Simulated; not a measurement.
# LaSe (rocksalt): exact exchange against the cheap answer, part 3 of 4

Aim: see how the gap and pressure of LaSe (rocksalt) move with the amount and range of exact exchange, and what each run costs.

DFT at several levels, plane waves, PAW. Earlier steps stand in the parts before.

## 4. PBE0 form (fraction 0.3)

Input file input.yaml:

```yaml
crystal:
  lattice:
    - [0.0, 3.0240000793, 3.0240000793]
    - [3.0240000793, 0.0, 3.0240000793]
    - [3.0240000793, 3.0240000793, 0.0]
  atoms:
    - { symbol: La, position: [0.5, 0.5, 0.5] }
    - { symbol: Se, position: [0.0, 0.0, 0.0] }
basis:
  ecutwfc: 420
  ecutrho_ratio: 4
kpoints:
  mp_grid: { grid: [6, 6, 6] }
hamiltonian:
  xc: { exchange: pbe, correlation: pbe, exx: { coeff: 0.3 } }
scf:
  occupations: { method: gaussian, width: 0.05 }
  n_extra_bands: 9
output:
  forces: true
  stress: true
  eigenvalues: true
  populations: true
  hubbard: { sites: [{ species: La, l: f }] }
  dos: { projected: true, de: 0.02 }
  write_density: true
  write_potential: true
  elf: true
  volumetric_format: npy
```

Run with:

```console
$ dft run input.yaml --threads 4 --pin off --max-ram 6144MiB --backend cpu --events-out ev --progress --plain --runs-dir out
```

Log:

```text
Warning: output.stress: scf.convergence.dr2_threshold = 1e-7 eV (the SCF's general default) is looser than the 2e-10 eV advised for a printed stress (1e-10 eV for each atom of the cell: 2). What an SCF threshold leaves in a stress goes as its square root, and in the free energy as the threshold itself, and one threshold admits the most on a small cell: of the crystals measured, under no hybrid functional and no lock of the moments, on runs that ended without the residual-converged pass, on stresses that held no estimate of that error, the worst erred by over 100 MPa in a component at 1e-7 eV an atom and by under 5 at 1e-10. Set scf.convergence.dr2_threshold to 2e-10 eV or tighter. The threshold is an SCF's pass mark: one that does not reach it within its budget of iterations ends unconverged, or closes short of it on a stop that the run arms, and scf.convergence.dr2_threshold's page says what that costs each kind of run
Warning: output.stress: scf.exx.energy_threshold = 1e-6 eV is looser than the 2e-8 eV advised for a stress under a hybrid functional (1e-8 eV for each atom of the cell: 2). Every SCF of the exchange loop can meet its threshold on dr2 while the loop round them stops early: no threshold on dr2 bounds what that leaves in the stress. Set scf.exx.energy_threshold to 2e-8 eV or tighter. The threshold is the loop's pass mark: a loop that does not reach it within its budget of cycles ends unconverged, and scf.exx.energy_threshold's page has the law
Warning: RAYON_NUM_THREADS=4 ignored (pool sized by the plan → 4); use --threads N
La: projections on atomic orbitals take those of the free atom [Kr 4d10] 4f0 5s2 5p6 5d1 6s2, of charge +0.00 (hamiltonian.pseudopotentials.projection_atoms); the dataset's partial waves leave at most 1.9e-5 of an orbital's norm unspanned inside its sphere
scf.n_extra_bands = 9 over 14 filled bands (N_el = 27.0): the run solves 23 bands
Engine: dft, x86_64-unknown-linux-gnu
Pseudopotentials: kind: paw
Pseudopotential: La, paw, valence charge 11, recommended cutoff 420 eV (normal), La.paw
Pseudopotential: Se, paw, valence charge 16, recommended cutoff 420 eV (normal), Se.paw
Functional definition: unnamed
  parameter a_1 = 0.3
  exchange = (1 - a_1)*pbe_x + a_1*exact_x
  correlation = pbe_c
Crystal: 2 atoms, lattice volume = 55.306 Å³
Basis set: ecut = 420 eV, 1067 PW (Γ), exchange–correlation on 60×60×60 points (8 copies of the dense FFT grid, shifted against one another)
Bands: 23, of which v1, the nominal top of the filled ones, is band 14 counted from 1 (13 counted from 0)
Symmetry: 48 space group operations
Space group: Fm-3m (ITA 225), of the structure as read, at distance tolerance 3.8e-5 Å
k-points: 16 of 216
Non-local potential: La, projectors of the file, l = 0: 3, l = 1: 2, l = 2: 2, l = 3: 3
Non-local potential: Se, projectors of the file, l = 0: 2, l = 1: 2, l = 2: 3, l = 3: 1
PAW form: soft (Blöchl's): semilocal exchange-correlation on the pseudo side does not see the compensation charge
PAW frozen core: La, regenerated for the run's functional, and the local potential with it (the file was generated under x = pbe(κ = 0.804, μ = 0.2195149727645171), c = pbe(β = 0.06672455060314922))
PAW frozen core: Se, regenerated for the run's functional, and the local potential with it (the file was generated under x = pbe(κ = 0.804, μ = 0.2195149727645171), c = pbe(β = 0.06672455060314922))
PAW one-centre angular grid: La, 590 points (default); XC on 64 Gauss nodes
PAW one-centre angular grid: Se, 590 points (default); XC on 64 Gauss nodes
Initial density: superposition of atomic densities (neutral atoms: chi_scale 0, normalization atom), corrected by the library's trained network
Initial wavefunctions: pseudopotential atomic-orbital guess
Functional: x = pbe(κ = 0.804, μ = 0.2195149727645171), c = pbe(β = 0.06672455060314922), warm-up for x = 0.7 pbe(κ = 0.804, μ = 0.2195149727645171) + 0.3 exact, c = pbe(β = 0.06672455060314922)
SCF iter   1: F=—  HF=-11723.171123 eV  |F-HF|=—  |Δ(HF+E_count)|=         —  Δρ=2.33e-3  dr2=3.21e-3  ethr=1.77e-3  ⟨swp⟩=5.0  Hψ=1466  notcnv=0
preconditioner: auto → none  [insulator: Δε(μ)=0.059 eV  Ē_g=12.159 eV  σ=0.050 eV  W_gap=0.52  n_scr=14 (ndim 8)  ℏωp=19.3 eV  f_vac=0.000  D(μ)=1.35/eV (n_scr^D=14)]
iter 2 solved again at ethr=7.55e-7 eV; its pass at ethr=1.19e-5 eV (dr2=2.04e-4 eV) is discarded
SCF iter   2: F=—  HF=-11723.170316 eV  |F-HF|=—  |Δ(HF+E_count)|=   8.07e-4  Δρ=5.74e-4  dr2=2.09e-4  ethr=7.55e-7  ⟨swp⟩=3.3  Hψ=1784  notcnv=0
preconditioner: auto → Kerker (q_TF=auto, 2.421 Å⁻¹)  [metal: Δε(μ)=0.032 eV  Ē_g=12.111 eV  σ=0.050 eV  W_gap=0.33  n_scr=14 (ndim 8)  ℏωp=19.3 eV  f_vac=0.000  D(μ)=1.51/eV (n_scr^D=14)]
SCF iter   3: F=—  HF=-11723.170292 eV  |F-HF|=—  |Δ(HF+E_count)|=   2.33e-5  Δρ=3.35e-4  dr2=5.06e-5  ethr=7.55e-7  ⟨swp⟩=2.9  Hψ=615  notcnv=0
SCF iter   4: F=—  HF=-11723.170306 eV  |F-HF|=—  |Δ(HF+E_count)|=   1.37e-5  Δρ=6.65e-5  dr2=1.36e-6  ethr=1.87e-7  ⟨swp⟩=4.4  Hψ=709  notcnv=0
SCF iter   5: F=—  HF=-11723.170307 eV  |F-HF|=—  |Δ(HF+E_count)|=   6.40e-7  Δρ=3.37e-5  dr2=4.16e-7  ethr=5.02e-9  ⟨swp⟩=4.4  Hψ=841  notcnv=0
SCF iter   6: F=—  HF=-11723.170307 eV  |F-HF|=—  |Δ(HF+E_count)|=   2.92e-7  Δρ=1.12e-5  dr2=8.45e-8  ethr=1.54e-9  ⟨swp⟩=3.5  Hψ=677  notcnv=0
SCF iter   7: F=—  HF=-11723.170307 eV  |F-HF|=—  |Δ(HF+E_count)|=   9.89e-9  Δρ=2.09e-6  dr2=2.92e-9  ethr=3.13e-10  ⟨swp⟩=3.9  Hψ=690  notcnv=0
SCF iter   8: F=—  HF=-11723.170307 eV  |F-HF|=—  |Δ(HF+E_count)|=   3.49e-9  Δρ=1.12e-6  dr2=1.20e-9  ethr=1.08e-11  ⟨swp⟩=4.9  Hψ=968  notcnv=0
SCF iter   9: F=-11723.170307 eV  HF=-11723.170307 eV  |F-HF|=1.82e-12  |Δ(HF+E_count)|=  3.58e-10  Δρ=1.30e-7  dr2=6.34e-12  ethr=4.44e-12  ⟨swp⟩=3.8  Hψ=709  notcnv=0
SCF 1 converged in 9 iterations: F = -11723.170307 eV  dr2 = 6.34e-12
Initial density: handed on by an earlier stage of this run
Initial wavefunctions: those handed on with the density
Functional: x = 0.7 pbe(κ = 0.804, μ = 0.2195149727645171) + 0.3 exact, c = pbe(β = 0.06672455060314922)
Frozen-core exchange: fock
[... 2 lines left out ...]
preconditioner: auto → none  [insulator: Δε(μ)=0.086 eV  Ē_g=9.267 eV  σ=0.050 eV  W_gap=0.60  n_scr=14 (ndim 8)  ℏωp=13.2 eV  f_vac=0.000  D(μ)=0.39/eV (n_scr^D=0)]
[... 5 lines left out ...]
SCF 2 converged in 6 iterations: F = -11729.191631 eV  dr2 = 9.04e-9
hybrid outer 1: dexx = +2.311e-2 eV, tail = 1.65e-2 eV
Frozen-core exchange: fock
[... 1 line left out ...]
preconditioner: auto → none  [insulator: Δε(μ)=0.175 eV  Ē_g=8.802 eV  σ=0.050 eV  W_gap=0.67  n_scr=14 (ndim 8)  ℏωp=13.2 eV  f_vac=0.000  D(μ)=0.29/eV (n_scr^D=0)]
[... 1 line left out ...]
SCF iter   3: F=—  HF=-11729.218398 eV  |F-HF|=—  |Δ(HF+E_count)|=   1.87e-6  Δρ=2.36e-5  dr2=8.41e-5  ethr=4.86e-8  ⟨swp⟩=4.0  Hψ=869  notcnv=0
SCF iter   4: F=-11729.219221 eV  HF=-11729.219237 eV  |F-HF|=1.54e-5  |Δ(HF+E_count)|=   8.38e-4  Δρ=1.45e-4  dr2=2.36e-5  ethr=1.17e-9  ⟨swp⟩=6.8  Hψ=1663  notcnv=0  defer=1
SCF 3 stopped early in 4 iterations: F = -11729.219221 eV  dr2 = 2.36e-5
hybrid outer 2: dexx = +9.936e-4 eV, tail = 2.43e-4 eV, Δε = 1.02e-1 eV (about 8.76e-3 eV left of the loop's levels)
Frozen-core exchange: fock
SCF iter   1: F=—  HF=-11729.219053 eV  |F-HF|=—  |Δ(HF+E_count)|=         —  Δρ=2.99e-5  dr2=6.86e-6  ethr=1.02e-6  ⟨swp⟩=5.4  Hψ=985  notcnv=0
preconditioner: auto → none  [insulator: Δε(μ)=0.202 eV  Ē_g=8.755 eV  σ=0.050 eV  W_gap=0.67  n_scr=14 (ndim 8)  ℏωp=13.2 eV  f_vac=0.000  D(μ)=0.29/eV (n_scr^D=0)]
SCF iter   2: F=—  HF=-11729.219053 eV  |F-HF|=—  |Δ(HF+E_count)|=   2.05e-8  Δρ=8.30e-6  dr2=6.19e-6  ethr=2.34e-9  ⟨swp⟩=4.4  Hψ=826  notcnv=0
SCF iter   3: F=—  HF=-11729.219236 eV  |F-HF|=—  |Δ(HF+E_count)|=   1.82e-4  Δρ=8.52e-6  dr2=7.03e-8  ethr=6.62e-11  ⟨swp⟩=6.1  Hψ=1515  notcnv=0  defer=3
SCF iter   4: F=—  HF=-11729.219236 eV  |F-HF|=—  |Δ(HF+E_count)|=   1.48e-8  Δρ=2.63e-6  dr2=3.21e-8  ethr=6.62e-11  ⟨swp⟩=3.9  Hψ=770  notcnv=0
SCF iter   5: F=—  HF=-11729.219236 eV  |F-HF|=—  |Δ(HF+E_count)|=  6.11e-10  Δρ=7.25e-7  dr2=3.00e-8  ethr=7.64e-12  ⟨swp⟩=4.1  Hψ=810  notcnv=0
SCF iter   6: F=-11729.219236 eV  HF=-11729.219236 eV  |F-HF|=1.87e-9  |Δ(HF+E_count)|=   3.19e-7  Δρ=1.95e-6  dr2=3.39e-9  ethr=1.00e-12  ⟨swp⟩=5.7  Hψ=1187  notcnv=0
SCF 4 converged in 6 iterations: F = -11729.219236 eV  dr2 = 3.39e-9
  Residual-converged pass: ⟨swp⟩=1.9  Hψ=407  notcnv=0  max |occ|·‖R‖ = 2.3e-6 eV (tolerance 2.4e-6 eV)  dr2=3.39e-9  dr2_onsite=1.07e-10  max |Δocc| = 4.7e-13
hybrid outer 3: dexx = +1.645e-6 eV, tail = 5.33e-7 eV, Δε = 7.37e-3 eV (about 2.05e-4 eV left of the loop's levels)
Frozen-core exchange: fock
SCF iter   1: F=—  HF=-11729.219236 eV  |F-HF|=—  |Δ(HF+E_count)|=         —  Δρ=2.68e-6  dr2=5.38e-9  ethr=4.94e-10  ⟨swp⟩=8.1  Hψ=1195  notcnv=0
preconditioner: auto → none  [insulator: Δε(μ)=0.201 eV  Ē_g=8.753 eV  σ=0.050 eV  W_gap=0.67  n_scr=14 (ndim 8)  ℏωp=13.2 eV  f_vac=0.000  D(μ)=0.29/eV (n_scr^D=0)]
SCF iter   2: F=-11729.219236 eV  HF=-11729.219236 eV  |F-HF|=3.82e-11  |Δ(HF+E_count)|=   2.06e-9  Δρ=4.30e-7  dr2=6.09e-11  ethr=1.97e-11  ⟨swp⟩=4.0  Hψ=711  notcnv=0
SCF 5 converged in 2 iterations: F = -11729.219236 eV  dr2 = 6.09e-11
  Residual-converged pass: ⟨swp⟩=2.9  Hψ=726  notcnv=0  max |occ|·‖R‖ = 2.4e-6 eV (tolerance 2.4e-6 eV)  dr2=7.28e-11  dr2_onsite=5.16e-11  max |Δocc| = 7.3e-13
hybrid outer 4: dexx = +2.238e-10 eV, tail = 2.28e-10 eV, Δε = 1.30e-4 eV (about 3.46e-5 eV left of the loop's levels), ΔF = 3.51e-29 eV/Å (tail inf)
hybrid SCF converged: 4 outer / 18 inner (+9 warm-up), last move |dexx| = 2.24e-10 eV, tail = 2.28e-10 eV
Stability not checked: this state was not tested for a lower state beside it, because the functional holds exact exchange (a hybrid, or Hartree-Fock), whose exchange loop this test does not read (fock_operator; see scf.lower_state_search)
Free energy (F): -11729.219236 eV
Frozen-core exchange: fock
Harris-Foulkes:  -11729.219236 eV  (|F-HF|=3.82e-11)
Internal energy: -11729.218879 eV  (E = F + TS)
E sigma→0 (E₀):  -11729.219057 eV
Entropy (-TS):   -0.000357 eV (-0.179 meV/atom)
Fermi energy:    12.733551 eV
--- Per-component energies (eV) ---
  E_band       = -465.038060
  E_kinetic    = 311.925193
  E_local      = -2798.366588  (includes V_loc(G=0)·N_el)
  E_nonlocal   = -503.271499
  E_hartree    = 1352.250523
  E_xc         = -178.451734
  E_vxc        = -180.894526  (∫ρ·V_xc dr)
  E_exx        = -121.716734  (= α·E_x^exact, valence–valence)
  E_paw        = -7275.746459  (= ΣΔE_a)
  E_vpaw       = 244.502380  (= ΣTr[D̂ρ^β])
  E_aug_tail   = -0.000623  (compensation charges beyond the density's cutoff)
  E_ewald      = -2514.317766
  E_core_change = -1.523191  (= ΣΔE_core)
  E_smearing   = -0.000357  (= −TS)
  E_closure    = 0.000000  (closes the sum)
  Σ components = -11729.219236   (vs F -11729.219236, Δ=-1.82e-12)
--- Forces (eV/Å), atoms counted from 1 ---
  atom   1  La     0.00000000    -0.00000000    -0.00000000
  atom   2  Se     0.00000000    -0.00000000    -0.00000000
  max |Σ_I F_I| component: 4.52e-29 eV/Å
--- Stress (GPa, compression-positive) ---
        0.847168       0.000000       0.000000
        0.000000       0.847168       0.000000
        0.000000       0.000000       0.847168
  P = ⅓ Tr σ = 0.8472 GPa (8.472 kbar)
--- Band table (eV; the first three rows and the last of 16) ---
  k-point 0: bands = ["-41.6308", "-41.6308", "-41.6245", "-41.6245", "-41.6245", "-24.9184", "-7.1043", "-7.1043", "-7.1043", "-4.3214", "8.3069", "8.3069", "8.3069", "12.7488", "12.7488", "12.7488", "14.0834", "14.0834", "14.2843", "15.7210", "17.0451", "17.0451", "17.0451"]
  k-point 1: bands = ["-41.6308", "-41.6308", "-41.6245", "-41.6245", "-41.6245", "-24.9023", "-7.4805", "-7.1111", "-7.1111", "-3.8458", "7.2191", "7.6930", "7.6930", "12.5476", "13.4022", "13.4022", "15.0914", "15.0914", "15.5689", "16.2929", "17.0250", "17.0250", "17.0508"]
  k-point 2: bands = ["-41.6307", "-41.6307", "-41.6244", "-41.6244", "-41.6244", "-24.8716", "-8.0439", "-7.1291", "-7.1291", "-3.0685", "5.7088", "6.8167", "6.8167", "13.6247", "14.6861", "14.6861", "16.4862", "16.4862", "16.8105", "16.8575", "16.8575", "17.0408", "17.0621"]
  k-point 15: bands = ["-41.6307", "-41.6307", "-41.6245", "-41.6244", "-41.6243", "-24.8350", "-7.6312", "-7.5115", "-7.4429", "-3.6910", "6.7835", "7.2011", "7.4522", "11.6408", "15.0296", "16.0757", "16.5654", "16.5700", "16.6706", "16.9412", "17.2143", "17.2639", "17.2790"]
--- Löwdin populations: 2 sites ---
  site symbol       q [e]
     0     La     10.7138
     1     Se     16.2262
  spilling = 0.002225 (of n_electrons = 27.000000)
--- Occupation matrices: 1 shell (Löwdin-built; ε = 2.00e-2, provisional) ---
  La0 f_4F: site group Oh (m-3m)
  La0 f_4F -      Tr n = 0.0739  λ = 0.006 0.007 0.007 0.007 0.016 0.016 0.016  [7× z3 0.14 (T1u 0.43) T1u(0.43)]
  Tr n, λ and their labels are of the run-group-symmetrised matrices; stabiliser: 96 of 96 elements of G0×{1,Θ} (closed), max defect 6.7e-17 at τ = 4.2e-3
```

Wall time 32 s (4 threads of Intel Xeon Platinum 8175M at 2.50GHz (Skylake/Cascade Lake), shared host); peak memory 2 GiB.

In short: volume 27.653 Å³/atom, pressure 0.85 GPa, a metal on this mesh.

The density of states, summed over windows 1 eV wide (Fermi level at zero):

```csv
from,to,total,La 5d,La 4f,Se 4p
-7,-6,1.72,0.32,0.01,1.15
-6,-5,3.67,0.73,0.06,2.73
-5,-4,0.37,0.04,0.02,0.30
-4,-3,0.00,0.00,0.00,0.00
-3,-2,0.07,0.06,0.00,0.00
-2,-1,0.34,0.28,0.01,0.02
-1,0,0.63,0.49,0.05,0.05
0,1,0.89,0.64,0.10,0.06
1,2,0.91,0.64,0.13,0.03
2,3,2.52,1.48,0.60,0.10
3,4,5.33,1.59,3.11,0.14
```

The projection uses the shells of the potentials' files: it has no valence p orbitals on La, so such weight is missing from the shares.

The maps below are laid out on this run's own conventional cell (a, b, c = 6.048, 6.048, 6.048 Å).

Density in a lattice plane of the grid's cell (edges 6.05 and 6.05 Å, at 0.000 of the third edge), which holds La and Se.

Values in e/Å³, 12 rows by 12 columns:
```
 6.92  1.80  0.42  0.17  0.51  1.50  1.60  1.50  0.51  0.17  0.42  1.79
 0.58  0.42  0.19  0.10  0.16  0.51  0.78  0.51  0.16  0.10  0.20  0.42
 0.22  0.17  0.10  0.07  0.10  0.17  0.22  0.17  0.10  0.07  0.10  0.17
 0.78  0.51  0.16  0.10  0.19  0.42  0.58  0.42  0.20  0.10  0.16  0.51
 1.60  1.50  0.51  0.17  0.42  1.80  6.92  1.79  0.42  0.17  0.51  1.50
 1.29  1.60  0.78  0.22  0.58  6.92 45.41  6.92  0.58  0.22  0.78  1.60
 1.60  1.50  0.51  0.17  0.42  1.79  6.92  1.80  0.42  0.17  0.51  1.50
 0.78  0.51  0.16  0.10  0.20  0.42  0.58  0.42  0.19  0.10  0.16  0.51
 0.22  0.17  0.10  0.07  0.10  0.17  0.22  0.17  0.10  0.07  0.10  0.17
 0.58  0.42  0.20  0.10  0.16  0.51  0.78  0.51  0.16  0.10  0.19  0.42
 6.92  1.79  0.42  0.17  0.51  1.50  1.60  1.50  0.51  0.17  0.42  1.80
45.41  6.92  0.58  0.22  0.78  1.60  1.29  1.60  0.78  0.22  0.58  6.92
```
Columns run along the first of these edges and rows up along the second, over one cell in 12 and 12 even steps from the bottom left corner. Atoms in the plane (fractional): La at (0.00, 0.50), La at (0.50, 0.00), Se at (0.00, 0.00), Se at (0.50, 0.50).

ELF in the same plane.

Values, 12 rows by 12 columns:
```
0.56 0.75 0.74 0.16 0.57 0.81 0.55 0.81 0.57 0.16 0.74 0.75
0.76 0.74 0.59 0.13 0.16 0.57 0.69 0.57 0.16 0.13 0.59 0.74
0.18 0.16 0.13 0.10 0.13 0.16 0.18 0.16 0.13 0.10 0.13 0.16
0.69 0.57 0.16 0.13 0.59 0.74 0.76 0.74 0.59 0.13 0.16 0.57
0.55 0.81 0.57 0.16 0.74 0.75 0.56 0.75 0.74 0.16 0.57 0.81
0.02 0.55 0.69 0.18 0.76 0.56 0.08 0.56 0.76 0.18 0.69 0.55
0.55 0.81 0.57 0.16 0.74 0.75 0.56 0.75 0.74 0.16 0.57 0.81
0.69 0.57 0.16 0.13 0.59 0.74 0.76 0.74 0.59 0.13 0.16 0.57
0.18 0.16 0.13 0.10 0.13 0.16 0.18 0.16 0.13 0.10 0.13 0.16
0.76 0.74 0.59 0.13 0.16 0.57 0.69 0.57 0.16 0.13 0.59 0.74
0.56 0.75 0.74 0.16 0.57 0.81 0.55 0.81 0.57 0.16 0.74 0.75
0.08 0.56 0.76 0.18 0.69 0.55 0.02 0.55 0.69 0.18 0.76 0.56
```
Columns run along the first of these edges and rows up along the second, over one cell in 12 and 12 even steps from the bottom left corner. Atoms in the plane (fractional): La at (0.00, 0.50), La at (0.50, 0.00), Se at (0.00, 0.00), Se at (0.50, 0.50).

Both are smooth fields of the valence electrons: close to the nuclei they are not physical.

The highest ELF values outside the cores: 0.79 in the shell around Se, 0.9 Å from Se.

(Part 3 of 4 ends here.)
